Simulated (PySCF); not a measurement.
# RuI4−: ligand-field states

Aim: compute the ligand-field states of RuI4−.

Programs: PySCF 2.14.0, with routines of our own; each step states its level. All values are computed. Atoms count from 0.

## 1. The starting structure

5 atoms, charge -1, states of the metal's open shell are computed; geometry from: model geometry, bond lengths from ionic radii.

## 2. Ligand-field states: state-averaged CASSCF in water

Job settings and geometry (Å):

```
{"job": {"kind": "lf", "basis": {"metal": "x2c-TZVPall", "ligand": "x2c-SVPall"}, "nevpt": true, "solvent": "water"}, "charge": -1, "metal": "Ru", "open_shell": "d5"}
Ru     0.000000     0.000000     0.000000
I      1.512658     1.512658     1.512658
I     -1.512658    -1.512658     1.512658
I     -1.512658     1.512658    -1.512658
I      1.512658    -1.512658    -1.512658
```

Level: state-averaged CASSCF of the metal d shell, SC-NEVPT2 on the averaged canonical orbitals, state-interaction spin-orbit coupling.

Command:

```console
OMP_NUM_THREADS=1 python lf_run.py task.json out
```

The driver reads the jobs from task.json and runs them one after another.

Log:

```text
basis functions 207, electrons 257, active (5e, 5o)
stage 1: DIIS on the effective Fock matrix, level shift 0.30
cycle   1  E = -32974.1367871912  dE = -3.297e+04  max|g| = 1.363e+00
cycle   2  E = -32975.4424131866  dE = -1.306e+00  max|g| = 9.533e-01
cycle   3  E = -32976.3620947303  dE = -9.197e-01  max|g| = 5.274e-01
cycle   4  E = -32976.4435404832  dE = -8.145e-02  max|g| = 2.781e-01
cycle   5  E = -32976.4587769422  dE = -1.524e-02  max|g| = 2.262e-01
cycle   6  E = -32976.5263977135  dE = -6.762e-02  max|g| = 1.028e-01
cycle   7  E = -32976.5510067042  dE = -2.461e-02  max|g| = 7.356e-02
cycle   8  E = -32976.5599458612  dE = -8.939e-03  max|g| = 3.934e-02
cycle   9  E = -32976.5617777697  dE = -1.832e-03  max|g| = 3.348e-02
cycle  10  E = -32976.5639313245  dE = -2.154e-03  max|g| = 1.474e-02
cycle  11  E = -32976.5638297485  dE =  1.016e-04  max|g| = 1.591e-02
cycle  12  E = -32976.5640885451  dE = -2.588e-04  max|g| = 1.420e-02
cycle  13  E = -32976.5643451284  dE = -2.566e-04  max|g| = 1.389e-02
cycle  14  E = -32976.5643237223  dE =  2.141e-05  max|g| = 1.456e-02
cycle  15  E = -32976.5643386720  dE = -1.495e-05  max|g| = 1.377e-02
cycle  16  E = -32976.5644301453  dE = -9.147e-05  max|g| = 1.173e-02
cycle  17  E = -32976.5644850486  dE = -5.490e-05  max|g| = 9.245e-03
cycle  18  E = -32976.5645066917  dE = -2.164e-05  max|g| = 9.875e-03
cycle  19  E = -32976.5645086619  dE = -1.970e-06  max|g| = 1.071e-02
cycle  20  E = -32976.5645023841  dE =  6.278e-06  max|g| = 1.100e-02
cycle  21  E = -32976.5644823106  dE =  2.007e-05  max|g| = 1.136e-02
cycle  22  E = -32976.5644556506  dE =  2.666e-05  max|g| = 1.209e-02
cycle  23  E = -32976.5644220299  dE =  3.362e-05  max|g| = 1.282e-02
cycle  24  E = -32976.5643845991  dE =  3.743e-05  max|g| = 1.356e-02
cycle  25  E = -32976.5643114523  dE =  7.315e-05  max|g| = 1.487e-02
cycle  26  E = -32976.5642279027  dE =  8.355e-05  max|g| = 1.609e-02
stage 2: quasi-Newton rotations from the point of smallest gradient
cycle  29  E = -32976.5646703984  dE = -1.853e-04  max|g| = 3.147e-03
cycle  30  E = -32976.5647155883  dE = -4.519e-05  max|g| = 1.338e-03
cycle  31  E = -32976.5647226683  dE = -7.080e-06  max|g| = 5.791e-04
cycle  32  E = -32976.5647230686  dE = -4.003e-07  max|g| = 1.406e-04
cycle  33  E = -32976.5647231281  dE = -5.950e-08  max|g| = 2.332e-05
cycle  34  E = -32976.5647231339  dE = -5.850e-09  max|g| = 1.083e-05
cycle  35  E = -32976.5647231344  dE = -5.093e-10  max|g| = 3.117e-06
converged average energy = -32976.5647231344

 mult deg   label        CASSCF/cm-1   NEVPT2/cm-1
   6   1   6A1                 0.0           0.0
   2   3   2T2             15927.7        2737.9
   4   3   4T1             12251.9        5331.8
   4   3   4T2             14547.7        9038.5
   2   1   2A2             18728.9       11293.5
   2   3   2T1             20391.8       13096.3
   4   3   4T2             18296.3       13101.3
   2   2   2E              20947.2       13574.0
   2   3   2T2             21106.0       13840.6
   4   2   4E              17657.8       14741.3
   4   1   4A1             17518.4       15218.7
   2   3   2T1             25216.9       17213.0
   4   2   4E              22489.5       18623.2
   4   3   4T1             24001.9       20161.4
   2   2   2E              25663.8       20405.4
   2   1   2A1             28012.6       20495.3
   2   1   2A1             24629.0       20555.0
   2   3   2T2             25379.6       20653.2
   2   3   2T2             28303.5       21553.7
   2   3   2T2             30546.0       23202.6
   2   2   2E              30896.5       24714.9
   2   3   2T1             30586.9       25745.2
   2   3   2T1             31229.7       25974.6
   4   1   4A2             31738.4       26098.2
   4   3   4T1             30380.3       27133.3
   2   1   2A2             31934.0       27558.2
   2   3   2T1             34630.2       28277.2
   2   1   2A1             36357.3       28887.4
   2   2   2E              34392.8       29067.3
   4   3   4T2             34053.3       30427.2
   2   3   2T2             35326.7       30911.7
   2   1   2A2             36621.6       32356.0
   2   2   2E              41225.0       33457.9
   2   3   2T1             37109.4       34542.1
   2   2   2E              46110.2       36430.5
   2   3   2T2             43491.2       37108.4
   2   3   2T1             46180.8       37258.3
   2   3   2T2             42941.8       38242.9
   2   1   2A1             47885.4       39653.5
   2   3   2T2             48938.1       40642.0
   2   3   2T1             55584.0       43014.2
   2   2   2E              61081.8       47022.7
   2   3   2T2             62417.5       49543.3

spin-orbit levels / cm-1
      0.00  x2  6A1 0.97
      7.86  x4  6A1 0.97
   2469.11  x2  2T2 0.88 4T1 0.10
   2638.71  x4  2T2 0.93 4T1 0.05
   5523.10  x4  4T1 0.98
   5623.89  x4  4T1 0.93 2T2 0.05
   5715.47  x2  4T1 1.00
   5720.48  x2  4T1 0.87 2T2 0.10
   8823.43  x4  4T2 0.99
   8866.73  x2  4T2 0.99
   9374.74  x4  4T2 0.98
   9599.62  x2  4T2 0.95 2A2 0.04
  11078.93  x2  2A2 0.73 4T2 0.21 4T2 0.04
  12909.72  x4  2T1 0.77 2E 0.09 4A1 0.05
  12969.50  x4  4T2 0.93 2T2 0.04
  13137.17  x2  4T2 0.76 2A2 0.21
  13143.20  x2  2T1 0.87 4E 0.06 4T2 0.06
  13330.15  x4  4T2 0.64 2E 0.22 2T1 0.10
  13482.30  x2  2T2 0.78 4E 0.18
  13520.14  x2  4T2 0.92 2T1 0.07
  13882.85  x4  2T2 0.77 4E 0.15 4T2 0.04
```

It took 92 s on 1 thread of Intel Xeon Platinum 8488C, shared host; peak memory 0.7 GiB.

Warnings kept with the result: strongly covalent, metal-shell active space is small for this complex.

From this job:

| quantity | value |
| --- | --- |
| spin-orbit constant ζ | 513 cm⁻¹ |

Powder susceptibility:

| T (K) | χT (cm³ K/mol) | μ(eff) |
| --- | --- | --- |
| 2 | 2.176 | 4.17 |
| 5 | 3.446 | 5.25 |
| 10 | 4.042 | 5.68 |
| 20 | 4.229 | 5.82 |
| 30 | 4.264 | 5.84 |
| 50 | 4.282 | 5.85 |
| 75 | 4.288 | 5.86 |
| 100 | 4.290 | 5.86 |
| 150 | 4.292 | 5.86 |
| 200 | 4.293 | 5.86 |
| 250 | 4.294 | 5.86 |
| 300 | 4.294 | 5.86 |

## 3. Ligand-field states: state-averaged CASSCF (angle to the S4 axis at 45°) in water

Job settings and geometry (Å):

```
{"job": {"kind": "lf", "basis": {"metal": "x2c-TZVPall", "ligand": "x2c-SVPall"}, "nevpt": true, "solvent": "water", "reuse": true}, "charge": -1, "metal": "Ru", "open_shell": "d5"}
Ru     0.000000     0.000000     0.000000
I      1.310000     1.310000     1.852620
I     -1.310000    -1.310000     1.852620
I     -1.310000     1.310000    -1.852620
I      1.310000    -1.310000    -1.852620
```

Level: state-averaged CASSCF of the metal d shell, SC-NEVPT2 on the averaged canonical orbitals, state-interaction spin-orbit coupling.

Log:

```text
basis functions 207, electrons 257, active (5e, 5o)
start from the orbitals of the previous structure
stage 1: DIIS on the effective Fock matrix, level shift 0.30
cycle   1  E = -32973.3388876836  dE = -3.297e+04  max|g| = 8.938e+00
cycle   2  E = -32976.2041455378  dE = -2.865e+00  max|g| = 5.674e-01
cycle   3  E = -32976.4730251813  dE = -2.689e-01  max|g| = 2.294e-01
cycle   4  E = -32976.5221421689  dE = -4.912e-02  max|g| = 8.260e-02
cycle   5  E = -32976.5390330978  dE = -1.689e-02  max|g| = 4.037e-02
cycle   6  E = -32976.5423327382  dE = -3.300e-03  max|g| = 3.069e-02
cycle   7  E = -32976.5443050543  dE = -1.972e-03  max|g| = 1.789e-02
cycle   8  E = -32976.5450727334  dE = -7.677e-04  max|g| = 1.139e-02
cycle   9  E = -32976.5451918896  dE = -1.192e-04  max|g| = 8.516e-03
cycle  10  E = -32976.5453179978  dE = -1.261e-04  max|g| = 6.045e-03
cycle  11  E = -32976.5453729478  dE = -5.495e-05  max|g| = 5.325e-03
cycle  12  E = -32976.5454007934  dE = -2.785e-05  max|g| = 3.970e-03
cycle  13  E = -32976.5454184184  dE = -1.763e-05  max|g| = 3.211e-03
cycle  14  E = -32976.5454265983  dE = -8.180e-06  max|g| = 2.503e-03
cycle  15  E = -32976.5454281451  dE = -1.547e-06  max|g| = 2.485e-03
cycle  16  E = -32976.5454294121  dE = -1.267e-06  max|g| = 2.429e-03
cycle  17  E = -32976.5454324945  dE = -3.082e-06  max|g| = 2.112e-03
cycle  18  E = -32976.5454344667  dE = -1.972e-06  max|g| = 1.809e-03
cycle  19  E = -32976.5454339215  dE =  5.452e-07  max|g| = 1.912e-03
cycle  20  E = -32976.5454318497  dE =  2.072e-06  max|g| = 2.240e-03
cycle  21  E = -32976.5454280980  dE =  3.752e-06  max|g| = 2.803e-03
cycle  22  E = -32976.5454224321  dE =  5.666e-06  max|g| = 3.505e-03
cycle  23  E = -32976.5454122978  dE =  1.013e-05  max|g| = 4.495e-03
cycle  24  E = -32976.5453940682  dE =  1.823e-05  max|g| = 5.855e-03
cycle  25  E = -32976.5453609851  dE =  3.308e-05  max|g| = 7.741e-03
cycle  26  E = -32976.5453094070  dE =  5.158e-05  max|g| = 9.991e-03
stage 2: quasi-Newton rotations from the point of smallest gradient
cycle  28  E = -32976.5454346482  dE = -1.815e-07  max|g| = 1.855e-03
cycle  29  E = -32976.5454408287  dE = -6.180e-06  max|g| = 3.062e-04
cycle  30  E = -32976.5454409802  dE = -1.516e-07  max|g| = 9.964e-05
cycle  31  E = -32976.5454410032  dE = -2.300e-08  max|g| = 2.705e-05
cycle  32  E = -32976.5454410052  dE = -1.935e-09  max|g| = 1.025e-05
cycle  33  E = -32976.5454410056  dE = -3.711e-10  max|g| = 1.566e-06
converged average energy = -32976.5454410056

 mult deg   label        CASSCF/cm-1   NEVPT2/cm-1
   2   1   2B2                 0.0           0.0
   2   1   2B1              1144.6        5410.7
   6   1   6A1            -12671.6        5651.6
   4   2   4E              -2965.6        6672.7
   4   2   4E               -743.3       10036.8
   2   2   2E               4270.7       10432.0
   4   2   4E               2471.3       12623.1
   2   2   2E               5577.3       14508.6
   2   1   2A1              7402.6       14615.7
   2   2   2E               6180.8       15709.5
   4   1   4A2              3587.1       17447.7
   4   1   4B2              2825.2       18195.8
   2   2   2E               8534.1       18261.7
   4   1   4B1              4451.2       19622.0
   2   2   2E               9572.6       19727.1
   4   1   4A1              4460.1       20122.0
   4   1   4B2              7361.7       20781.4
   4   1   4A1              5701.9       21512.2
   2   2   2E              13167.9       22310.0
   2   2   2E              15428.2       23307.5
   2   1   2B1             10166.2       23488.6
   4   1   4B1              8963.3       23592.7
   4   1   4A2              9248.8       24240.3
   2   1   2A2             11115.2       24697.6
   2   1   2B2             10863.7       24740.7
   4   1   4A1             10678.4       25039.6
   2   2   2E              16253.0       25357.0
   2   1   2A1             14388.2       25783.1
   2   1   2A1             13580.0       26212.9
   2   1   2B2             13337.6       26950.3
   2   1   2B1             13565.8       26970.9
   2   1   2A1             12317.9       27087.4
   2   1   2A2             15341.1       27531.3
   4   1   4A2             15169.7       28583.3
   2   1   2B2             16984.7       29892.2
   2   1   2A2             16813.6       30219.5
   2   1   2A1             17686.1       30286.6
   2   1   2A2             18433.9       31464.0
   2   1   2B1             18592.3       31485.7
   2   1   2B2             18754.7       31866.7
   4   1   4B1             19313.8       31878.1
   4   1   4B2             18314.3       31893.3
   2   1   2B1             17520.3       32228.9
   2   1   2B2             20128.3       32386.1
   2   1   2A1             18743.5       32548.6
   2   1   2A2             20182.0       32588.2
   4   2   4E              15942.8       32630.6
   2   1   2B1             21183.2       33203.3
   2   1   2A1             23889.0       35007.1
   2   1   2A2             20711.7       35305.2
   4   2   4E              20770.0       35894.2
   2   1   2B1             26348.5       36112.7
   2   2   2E              22706.0       37713.9
   2   1   2A1             28834.4       38043.3
   2   1   2B2             28306.8       38560.1
   4   2   4E              24214.4       38985.2
   2   2   2E              25255.7       40181.1
   2   2   2E              27611.4       40906.9
   2   1   2A2             32054.0       40945.3
   2   1   2A1             32913.6       40977.3

spin-orbit levels / cm-1
      0.00  x2  2B2 0.96
   5427.71  x2  6A1 0.70 4E 0.26 2B1 0.03
   5516.77  x2  6A1 0.71 4E 0.19 2B1 0.09
   5616.62  x2  6A1 0.88 4E 0.11
   5621.57  x2  2B1 0.83 6A1 0.13
   6910.34  x2  4E 0.77 6A1 0.20
   6923.32  x2  4E 0.90 6A1 0.07
   7039.05  x2  4E 0.72 6A1 0.26
   7238.81  x2  4E 0.95 6A1 0.04
   9430.78  x2  4E 0.99
   9860.48  x2  4E 0.89 2E 0.10
  10263.77  x2  4E 0.60 2E 0.36
  10664.06  x2  2E 0.85 4E 0.10
  10820.45  x2  2E 0.58 4E 0.39
  10996.17  x2  4E 0.94 4E 0.05
  12531.98  x2  4E 0.94 4E 0.05
  12659.75  x2  4E 0.95
  12912.16  x2  4E 0.97
  13291.85  x2  4E 0.98
  14566.73  x2  2E 0.95
  14598.83  x2  2E 0.95
  14790.90  x2  2A1 0.96
  15717.47  x2  2E 0.95
  16035.13  x2  2E 0.94
  17633.71  x2  4A2 0.96
  17694.41  x2  4A2 0.98
  18285.92  x2  4B2 0.96
  18303.02  x2  2E 0.59 4B2 0.37
  18477.48  x2  4B2 0.60 2E 0.37
  18664.90  x2  2E 0.94
```

It took 79 s on 1 thread of Intel Xeon Platinum 8488C, shared host; peak memory 0.69 GiB.

Warnings kept with the result: strongly covalent, metal-shell active space is small for this complex.

Key values:

| quantity | value |
| --- | --- |
| spin-orbit constant ζ | 517 cm⁻¹ |

Powder susceptibility:

| T (K) | χT (cm³ K/mol) | μ(eff) |
| --- | --- | --- |
| 2 | 0.503 | 2.01 |
| 20 | 0.507 | 2.01 |
| 100 | 0.521 | 2.04 |
| 300 | 0.557 | 2.11 |

## 4. Ligand-field states: state-averaged CASSCF (angle to the S4 axis at 50°) in water

Job settings and geometry (Å):

```
{"job": {"kind": "lf", "basis": {"metal": "x2c-TZVPall", "ligand": "x2c-SVPall"}, "nevpt": true, "solvent": "water", "reuse": true}, "charge": -1, "metal": "Ru", "open_shell": "d5"}
Ru     0.000000     0.000000     0.000000
I      1.419189     1.419189     1.684104
I     -1.419189    -1.419189     1.684104
I     -1.419189     1.419189    -1.684104
I      1.419189    -1.419189    -1.684104
```

Method: state-averaged CASSCF of the metal d shell, SC-NEVPT2 on the averaged canonical orbitals, state-interaction spin-orbit coupling.

Log:

```text
basis functions 207, electrons 257, active (5e, 5o)
start from the orbitals of the previous structure
stage 1: DIIS on the effective Fock matrix, level shift 0.30
cycle   1  E = -32975.4192520470  dE = -3.298e+04  max|g| = 5.197e+00
cycle   2  E = -32976.4417676103  dE = -1.023e+00  max|g| = 4.195e-01
cycle   3  E = -32976.5362698567  dE = -9.450e-02  max|g| = 1.687e-01
cycle   4  E = -32976.5527754927  dE = -1.651e-02  max|g| = 5.134e-02
cycle   5  E = -32976.5587421809  dE = -5.967e-03  max|g| = 3.274e-02
cycle   6  E = -32976.5597501904  dE = -1.008e-03  max|g| = 2.105e-02
cycle   7  E = -32976.5603785254  dE = -6.283e-04  max|g| = 1.393e-02
cycle   8  E = -32976.5607506239  dE = -3.721e-04  max|g| = 8.313e-03
cycle   9  E = -32976.5607992833  dE = -4.866e-05  max|g| = 4.969e-03
cycle  10  E = -32976.5608275201  dE = -2.824e-05  max|g| = 4.098e-03
cycle  11  E = -32976.5608461004  dE = -1.858e-05  max|g| = 3.751e-03
cycle  12  E = -32976.5608558760  dE = -9.776e-06  max|g| = 3.098e-03
cycle  13  E = -32976.5608644818  dE = -8.606e-06  max|g| = 2.381e-03
cycle  14  E = -32976.5608672605  dE = -2.779e-06  max|g| = 2.039e-03
cycle  15  E = -32976.5608687388  dE = -1.478e-06  max|g| = 1.850e-03
cycle  16  E = -32976.5608696715  dE = -9.327e-07  max|g| = 1.728e-03
cycle  17  E = -32976.5608709197  dE = -1.248e-06  max|g| = 1.471e-03
cycle  18  E = -32976.5608712268  dE = -3.072e-07  max|g| = 1.464e-03
cycle  19  E = -32976.5608713969  dE = -1.700e-07  max|g| = 1.450e-03
cycle  20  E = -32976.5608716471  dE = -2.503e-07  max|g| = 1.395e-03
cycle  21  E = -32976.5608720689  dE = -4.218e-07  max|g| = 1.289e-03
cycle  22  E = -32976.5608716996  dE =  3.693e-07  max|g| = 1.419e-03
cycle  23  E = -32976.5608708753  dE =  8.243e-07  max|g| = 1.634e-03
cycle  24  E = -32976.5608691729  dE =  1.702e-06  max|g| = 1.991e-03
cycle  25  E = -32976.5608670845  dE =  2.088e-06  max|g| = 2.320e-03
cycle  26  E = -32976.5608647378  dE =  2.347e-06  max|g| = 2.640e-03
stage 2: quasi-Newton rotations from the point of smallest gradient
cycle  29  E = -32976.5608735341  dE = -1.465e-06  max|g| = 7.140e-04
cycle  30  E = -32976.5608746307  dE = -1.097e-06  max|g| = 1.753e-04
cycle  31  E = -32976.5608747192  dE = -8.842e-08  max|g| = 8.871e-05
cycle  32  E = -32976.5608747278  dE = -8.629e-09  max|g| = 1.836e-05
cycle  33  E = -32976.5608747288  dE = -9.823e-10  max|g| = 4.521e-06
converged average energy = -32976.5608747288

 mult deg   label        CASSCF/cm-1   NEVPT2/cm-1
   2   1   2B2                 0.0           0.0
   6   1   6A1            -14277.5         876.7
   4   2   4E              -3215.1        4375.9
   2   2   2E               2321.8        4958.2
   2   1   2B1              2387.7        7807.1
   4   2   4E               -835.6        7818.8
   4   1   4A2                79.3        9436.8
   4   2   4E               2793.5       11943.1
   2   2   2E               5099.3       12218.1
   4   1   4B2              1214.2       12857.6
   2   2   2E               5849.0       13122.7
   4   1   4B2              4814.3       14172.4
   2   1   2A1              7064.4       14689.6
   4   1   4B1              3141.1       15286.4
   4   1   4A1              3090.8       15741.7
   2   1   2B1              7267.5       15987.3
   4   1   4A1              3733.0       16228.5
   2   2   2E               9189.1       16909.0
   2   1   2A2              7955.7       16983.2
   2   1   2B2              8251.5       17519.9
   2   2   2E              10098.7       18898.7
   4   1   4B1              7804.1       19152.8
   4   1   4A1              8615.6       19852.0
   2   2   2E              12866.5       20044.1
   4   1   4A2              8740.8       20466.9
   2   1   2A2             12522.9       20671.2
   2   1   2A1             11521.5       21014.6
   2   1   2A1             10383.7       21118.1
   2   1   2A1             13379.9       21304.8
   2   1   2B1             11576.1       21840.0
   2   1   2B2             11406.4       21988.0
   2   2   2E              15228.5       22049.6
   4   2   4E              11479.6       23538.8
   2   1   2B2             14852.8       24323.8
   2   2   2E              16305.2       24639.4
   2   1   2B2             17050.0       24890.3
   2   1   2A1             16332.1       25226.2
   4   1   4A2             14705.9       25789.9
   2   1   2A2             15784.8       25997.7
   2   1   2B1             16868.7       26596.8
   2   1   2A2             16903.2       26909.0
   4   1   4B1             17533.0       27036.5
   2   1   2B1             17179.8       28173.9
   2   1   2A2             19479.0       28512.7
   4   1   4B2             17739.0       28835.7
   2   1   2A1             18546.6       29233.4
   4   2   4E              17225.9       29298.5
   2   2   2E              18158.8       29308.7
   2   1   2B1             20078.8       29466.4
   2   1   2A1             22162.5       29941.5
   2   1   2B2             19511.6       30180.3
   2   2   2E              21248.6       31590.3
   2   1   2B1             24024.9       32485.7
   4   2   4E              21087.8       32710.0
   2   1   2A2             20789.6       33104.4
   2   1   2A1             26957.8       33425.3
   2   2   2E              23129.7       34233.2
   2   1   2B2             27770.2       35204.1
   2   2   2E              24113.8       36233.0
   2   1   2B1             27424.3       36667.0

spin-orbit levels / cm-1
      0.00  x2  2B2 0.93 4E 0.04
    956.23  x2  6A1 0.95 4E 0.04
    976.03  x2  6A1 0.94
    978.60  x2  6A1 0.97
   4193.17  x2  4E 0.63 2E 0.33
   4240.53  x2  4E 0.63 2E 0.34
   4648.70  x2  4E 0.93 6A1 0.04
   4847.37  x2  4E 0.99
   5458.11  x2  2E 0.63 4E 0.33
   5514.31  x2  2E 0.62 4E 0.35
   7480.88  x2  4E 0.99
   7767.40  x2  2B1 0.75 4E 0.22
   7870.76  x2  4E 0.98
   8280.37  x2  4E 0.91 2B1 0.07
   8691.90  x2  4E 0.83 2B1 0.13
   9752.75  x2  4A2 0.96
   9763.61  x2  4A2 0.98
  11916.90  x2  4E 0.95
  11970.68  x2  4E 0.84 4B2 0.06
  12174.30  x2  4E 0.82 2E 0.09 4B2 0.05
  12318.97  x2  2E 0.92 4E 0.04
  12349.34  x2  2E 0.86 4E 0.10
  12565.76  x2  4E 0.99
  13032.90  x2  4B2 0.70 2E 0.17 4E 0.09
  13098.34  x2  4B2 0.82 2E 0.10 4E 0.06
  13165.96  x2  2E 0.75 4B2 0.20
  13440.28  x2  2E 0.82 4B2 0.12
  14309.58  x2  4B2 0.95 2B1 0.03
  14381.06  x2  4B2 0.97
  14856.66  x2  2A1 0.96
```

Wall time 82 s (1 thread of Intel Xeon Platinum 8488C, shared host); peak memory 0.69 GiB.

Warnings kept with the result: strongly covalent, metal-shell active space is small for this complex.

Key values:

| quantity | value |
| --- | --- |
| spin-orbit constant ζ | 514 cm⁻¹ |

Powder susceptibility:

| T (K) | χT (cm³ K/mol) | μ(eff) |
| --- | --- | --- |
| 2 | 0.494 | 1.99 |
| 20 | 0.499 | 2.00 |
| 100 | 0.522 | 2.04 |
| 300 | 0.681 | 2.33 |

(Continued in part 2 of 3.)
